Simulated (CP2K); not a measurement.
# CH3FOSi (SMILES O=C[SiH2]F), step by step

We compute a geometry optimisation (PM3), then a short trajectory (PM3) of CH3FOSi. 

The calculation is run with CP2K 2026.2.

3 further runs of the same task are left out: 1 that didn't finish, 2 set aside as unsound or not needed.

## Step 1: Starting point

CH3FOSi has 7 atoms, charge 0, and is taken as a singlet. As SMILES, `O=C[SiH2]F`. Geometry: relaxed at GFN2-xTB. This is one conformer, not always the lowest. The run starts from this shape.

Bond lengths: O1–C2 1.204 Å, C2–Si3 1.918 Å, Si3–F4 1.612 Å, C2–H5 1.114 Å, Si3–H6 1.451 Å, Si3–H7 1.451 Å. Angles: O1–C2–Si3 124.9°, C2–Si3–F4 103.3°, O1–C2–H5 119.0°, Si3–C2–H5 116.2°, C2–Si3–H6 111.6°, C2–Si3–H7 111.7°, F4–Si3–H6 106.4°, F4–Si3–H7 106.5°, H6–Si3–H7 116.2°.

## Step 2: A geometry optimisation at PM3 (run 1)

File molecule.inp:

```
&GLOBAL
  PROJECT molecule
  RUN_TYPE GEO_OPT
  PRINT_LEVEL LOW
&END GLOBAL
&FORCE_EVAL
  METHOD QS
  &DFT
    &QS
      METHOD PM3
      EPS_DEFAULT 1.0E-10
      &SE
        &COULOMB
          CUTOFF [angstrom] 50
          RC_RANGE [angstrom] 0
        &END COULOMB
        &EXCHANGE
          CUTOFF [angstrom] 50
          RC_RANGE [angstrom] 0
        &END EXCHANGE
      &END SE
    &END QS
    &POISSON
      PERIODIC NONE
      POISSON_SOLVER ANALYTIC
    &END POISSON
    &SCF
      SCF_GUESS ATOMIC
      EPS_SCF 1.0E-07
      MAX_SCF 150
      ADDED_MOS 8
      &DIAGONALIZATION
        ALGORITHM STANDARD
      &END DIAGONALIZATION
      &MIXING
        METHOD DIRECT_P_MIXING
        ALPHA 0.4
      &END MIXING
    &END SCF
    &PRINT
      &MOMENTS
        PERIODIC F
        REFERENCE COM
        MAX_MOMENT 1
      &END MOMENTS
      &MULLIKEN OFF
      &END MULLIKEN
      &HIRSHFELD OFF
      &END HIRSHFELD
    &END PRINT
  &END DFT
  &SUBSYS
    ! box in angstrom
    &CELL
      ABC 14.3 15.3 14.4
      PERIODIC NONE
    &END CELL
    &COORD
      UNIT bohr
      O      1.1301507    -3.4924217     1.5376890
      C      0.3445727    -2.1156240    -0.0950532
      Si    -0.1719273     1.4525758     0.2754087
      F     -1.1558510     2.3074879    -2.4768640
      H     -0.1289171    -2.9319290    -1.9765968
      H     -2.2072757     2.0007475     2.0300005
      H      2.1892477     2.7792013     0.7054159
    &END COORD
    &TOPOLOGY
      &CENTER_COORDINATES
      &END CENTER_COORDINATES
    &END TOPOLOGY
  &END SUBSYS
&END FORCE_EVAL
! ionic moves
&MOTION
  &GEO_OPT
    OPTIMIZER LBFGS
    MAX_ITER 100
    MAX_FORCE 4.5E-04
    RMS_FORCE 3.0E-04
  &END GEO_OPT
  ! extra output
  &PRINT
    &TRAJECTORY
      &EACH
        GEO_OPT 1
      &END EACH
    &END TRAJECTORY
    &FORCES ON
      &EACH
        GEO_OPT 1
      &END EACH
    &END FORCES
    &RESTART OFF
    &END RESTART
    &RESTART_HISTORY OFF
    &END RESTART_HISTORY
  &END PRINT
&END MOTION
```

Started as:

```bash
OMP_NUM_THREADS=1 cp2k.psmp -i molecule.inp > molecule.out 2>&1
```

Output:

```text
CP2K| version string:                                       CP2K version 2026.2
[...]
 GLOBAL| Method name                                                        CP2K
[...]
 GLOBAL| Run type                                                        GEO_OPT
[...]
 *** WARNING in qs_environment.F:2210 :: More added MOs requested than     ***
 *** available. The full set of unoccupied MOs will be used. Use           ***
 *** 'ADDED_MOS -1' to always use all available MOs and to get rid of this ***
[...]
                             - Atoms:                                          7
[...]
                             - Spherical basis functions:                     19
[...]
 Number of electrons:                                                         24
[...]
     1 P_Mix/Diag. 0.40E+00    0.0     0.67008033       -31.3177181559 -3.13E+01
[...]
  *** SCF run converged in    21 steps ***
[...]
 ENERGY| Total FORCE_EVAL ( QS ) energy [hartree]            -35.738257440423595
[...]
 OPT| Step number                                                              1
[...]
 OPT| Total energy [hartree]                                      -35.7399289630
[...]
 OPT| Step number                                                             10
[...]
 OPT| Total energy [hartree]                                      -35.7415361198
[...]
 OPT| Step number                                                             11
[...]
 OPT| Total energy [hartree]                                      -35.7415382527
[...]
 ***                    GEOMETRY OPTIMIZATION COMPLETED                      ***
[...]
     1 P_Mix/Diag. 0.40E+00    0.0     0.00000007       -35.7415382527 -3.57E+01
  *** SCF run converged in     1 steps ***
  Core-core repulsion energy [eV]:                           1201.16792725473033
  Core Hamiltonian energy [eV]:                             -1607.24492954008269
  Two-electron integral energy [eV]:                        -1132.99942946696729
  Electronic energy [eV]:                                   -2173.74464427356634
  Total energy [eV]:                                         -972.57671701883601
  Atomic reference energy [eV]:                               967.38813505661130
  Heat of formation [kcal/mol]:                              -119.65155199958043
[...]
 SE_DIPOLE| Moment [Debye]          0.33100681      -1.01392918       0.37371915
 SE_DIPOLE| Derivative [a.u.]       0.00000000       0.00000000       0.00000000
 ENERGY| Total FORCE_EVAL ( QS ) energy [hartree]            -35.741538252730351
[...]
```

Wall time 1.9 s (1 thread of Intel Xeon Platinum 8259CL at 2.50GHz (Skylake/Cascade Lake), shared host); peak memory 0.19 GiB.

The path in brief:

| step | energy from the first frame kept (eV) | largest force (eV/Å) |
| --- | --- | --- |
| 1 | 0.0000 | 0.8668 |
| 2 | -0.0157 | 1.1189 |
| 3 | -0.0280 | 0.4958 |
| 4 | -0.0327 | 0.3129 |
| 5 | -0.0359 | 0.3055 |
| 6 | -0.0414 | 0.1793 |
| 7 | -0.0430 | 0.1039 |
| 8 | -0.0435 | 0.0740 |
| 9 | -0.0437 | 0.0635 |
| 10 | -0.0437 | 0.0312 |
| 11 | -0.0438 | 0.0210 |
| 12 | -0.0438 | 0.0210 |

After the run. Bond lengths: O1–C2 1.202 Å, C2–Si3 1.896 Å, Si3–F4 1.600 Å, C2–H5 1.103 Å, Si3–H6 1.498 Å, Si3–H7 1.498 Å. Angles: O1–C2–Si3 128.5°, C2–Si3–F4 106.5°, O1–C2–H5 118.0°, Si3–C2–H5 113.6°, C2–Si3–H6 110.3°, C2–Si3–H7 110.5°, F4–Si3–H6 110.2°, F4–Si3–H7 110.3°, H6–Si3–H7 109.0°.

## Step 3: A short trajectory at PM3 (NVE dynamics) (run 2)

File calc.py:

```python
import numpy as np
from ase import Atoms
from ase.calculators.cp2k import CP2K
from ase import units
from ase.md.verlet import VelocityVerlet
from ase.md.velocitydistribution import MaxwellBoltzmannDistribution, Stationary, ZeroRotation

atoms = Atoms(['O', 'C', 'Si', 'F', 'H', 'H', 'H'],
              positions=[(7.751476, 5.981602, 8.127410),
                         (7.339799, 6.726733, 7.279095),
                         (7.044637, 8.595702, 7.393398),
                         (6.526224, 9.064150, 5.953467),
                         (7.091014, 6.300317, 6.292755),
                         (6.014289, 8.896595, 8.438117),
                         (8.315951, 9.305891, 7.743403)])
atoms.set_cell([14.3, 15.3, 14.5])
atoms.center()
inp = """
&FORCE_EVAL
  METHOD QS
  &DFT
    # Quickstep
    &QS
      METHOD PM3
      EPS_DEFAULT 1.0E-10
      &SE
        &COULOMB
          CUTOFF [angstrom] 50
          RC_RANGE [angstrom] 0
        &END COULOMB
        &EXCHANGE
          CUTOFF [angstrom] 50
          RC_RANGE [angstrom] 0
        &END EXCHANGE
      &END SE
    &END QS
    &POISSON
      PERIODIC NONE
      POISSON_SOLVER ANALYTIC
    &END POISSON
    &SCF
      SCF_GUESS ATOMIC
      EPS_SCF 1.0E-07
      MAX_SCF 150
      ADDED_MOS 8
      &DIAGONALIZATION
        ALGORITHM STANDARD
      &END DIAGONALIZATION
      &MIXING
        METHOD DIRECT_P_MIXING
        ALPHA 0.4
      &END MIXING
    &END SCF
    &PRINT
      &MOMENTS
        PERIODIC F
        REFERENCE COM
        MAX_MOMENT 1
      &END MOMENTS
      &MULLIKEN OFF
      &END MULLIKEN
      &HIRSHFELD OFF
      &END HIRSHFELD
    &END PRINT
  &END DFT
  # structure
  &SUBSYS
  &END SUBSYS
&END FORCE_EVAL
"""
calc = CP2K(command="cp2k.psmp -s", label="run", inp=inp, basis_set=None, basis_set_file=None, potential_file=None, pseudo_potential=None, xc=None, cutoff=None, max_scf=None, charge=None, uks=False,
            force_eval_method=None, print_level="LOW", poisson_solver=None, stress_tensor=False)
atoms.calc = calc
MaxwellBoltzmannDistribution(atoms, temperature_K=800, rng=np.random.default_rng(1885))
Stationary(atoms)
ZeroRotation(atoms)
dyn = VelocityVerlet(atoms, timestep=1 * units.fs, trajectory="md.traj")
def report():
    print(f"{dyn.nsteps:4d} {atoms.get_potential_energy():16.6f} {atoms.get_kinetic_energy():10.6f} {atoms.get_temperature():8.1f}")
dyn.attach(report)
print("step   Epot/eV   Ekin/eV   T/K")
dyn.run(30)
```

Started as:

```bash
OMP_NUM_THREADS=1 python calc.py
```

Output:

```text
calc.py:74: DeprecationWarning: Use thermalize_momenta
  MaxwellBoltzmannDistribution(atoms, temperature_K=800, rng=np.random.default_rng(1885))
step   Epot/eV   Ekin/eV   T/K
   0      -972.576717   1.091206   1206.0
   1      -972.508426   1.024022   1131.7
   2      -972.332380   0.853257    943.0
   3      -972.131394   0.658180    727.4
   4      -971.995325   0.524182    579.3
   5      -971.955554   0.481399    532.0
   6      -971.966951   0.487851    539.2
   7      -971.954484   0.473126    522.9
   8      -971.882967   0.404311    446.8
   9      -971.789852   0.315790    349.0
  10      -971.739598   0.266487    294.5
  11      -971.747831   0.272596    301.3
  12      -971.786831   0.310788    343.5
  13      -971.843843   0.368668    407.4
  14      -971.929738   0.454914    502.8
  15      -972.049186   0.573044    633.3
  16      -972.182295   0.703370    777.4
  17      -972.286760   0.804417    889.0
  18      -972.312100   0.827377    914.4
  19      -972.229702   0.747487    826.1
  20      -972.087551   0.613930    678.5
  21      -972.011267   0.541485    598.4
  22      -972.053999   0.577113    637.8
  23      -972.117753   0.634315    701.0
  24      -972.102182   0.619353    684.5
  25      -972.006293   0.527509    583.0
  26      -971.886426   0.411323    454.6
  27      -971.797900   0.324527    358.7
  28      -971.766939   0.292877    323.7
  29      -971.783274   0.307039    339.3
  30      -971.816469   0.339557    375.3
```

run.out (excerpt; [...] marks lines left out):

```text
CP2K| version string:                                       CP2K version 2026.2
[...]
 GLOBAL| Method name                                                        CP2K
[...]
 GLOBAL| Run type                                                   ENERGY_FORCE
[...]
 *** WARNING in qs_kind_types.F:2264 :: Information provided in the input ***
[... 72 lines left out ...]
  Step     Update method      Time    Convergence         Total energy    Change
[...]
  *** SCF run converged in    18 steps ***
[...]
  *** SCF run converged in    16 steps ***
  Core-core repulsion energy [eV]:                           1202.75232241436015
  Core Hamiltonian energy [eV]:                             -1606.98517500795833
  Two-electron integral energy [eV]:                        -1135.44326278038830
  Electronic energy [eV]:                                   -2174.70680639815237
  Total energy [eV]:                                         -971.95448398379222
  Atomic reference energy [eV]:                               967.38813505661130
  Heat of formation [kcal/mol]:                              -105.30251619549352
[...]
 SE_DIPOLE| Moment [Debye]          0.14070885       0.15338910       0.13032653
 SE_DIPOLE| Derivative [a.u.]       0.00000000       0.00000000       0.00000000
 ENERGY| Total FORCE_EVAL ( QS ) energy [hartree]            -35.718671608449256
[...]
 Number of electrons:                                                         24
[...]
```

Wall time 4.2 s (1 thread of Intel Xeon Platinum 8259CL at 2.50GHz (Skylake/Cascade Lake), shared host); peak memory 0.18 GiB.

The path in brief:

| step | potential energy change (eV) | largest force (eV/Å) | temperature (K) |
| --- | --- | --- | --- |
| 0 | 0.0000 | 0.0210 | 1206 |
| 2 | 0.2443 | 6.1909 | 943 |
| 4 | 0.5814 | 8.6476 | 579 |
| 6 | 0.6098 | 4.9870 | 539 |
| 8 | 0.6938 | 3.8146 | 447 |
| 10 | 0.8371 | 6.1932 | 295 |
| 12 | 0.7899 | 6.0589 | 343 |
| 14 | 0.6470 | 5.0079 | 503 |
| 16 | 0.3944 | 2.9682 | 777 |
| 18 | 0.2646 | 4.0401 | 914 |
| 20 | 0.4892 | 8.2059 | 679 |
| 22 | 0.5227 | 7.2475 | 638 |
| 24 | 0.4745 | 3.3532 | 684 |
| 26 | 0.6903 | 4.3715 | 455 |
| 28 | 0.8098 | 5.7591 | 324 |
| 30 | 0.7602 | 6.1418 | 375 |

## Step 4: What came out

| quantity | value |
| --- | --- |
| run 1, PM3: total energy at the end | -35.74154 Eh |
| run 1, PM3: dipole moment | 1.13 D |
| run 1, PM3: heat of formation | -119.7 kcal/mol |
| run 2, PM3: potential energy of the last frame | -35.71360 Eh |

In words: The optimisation (run 1, PM3) took 11 steps. 
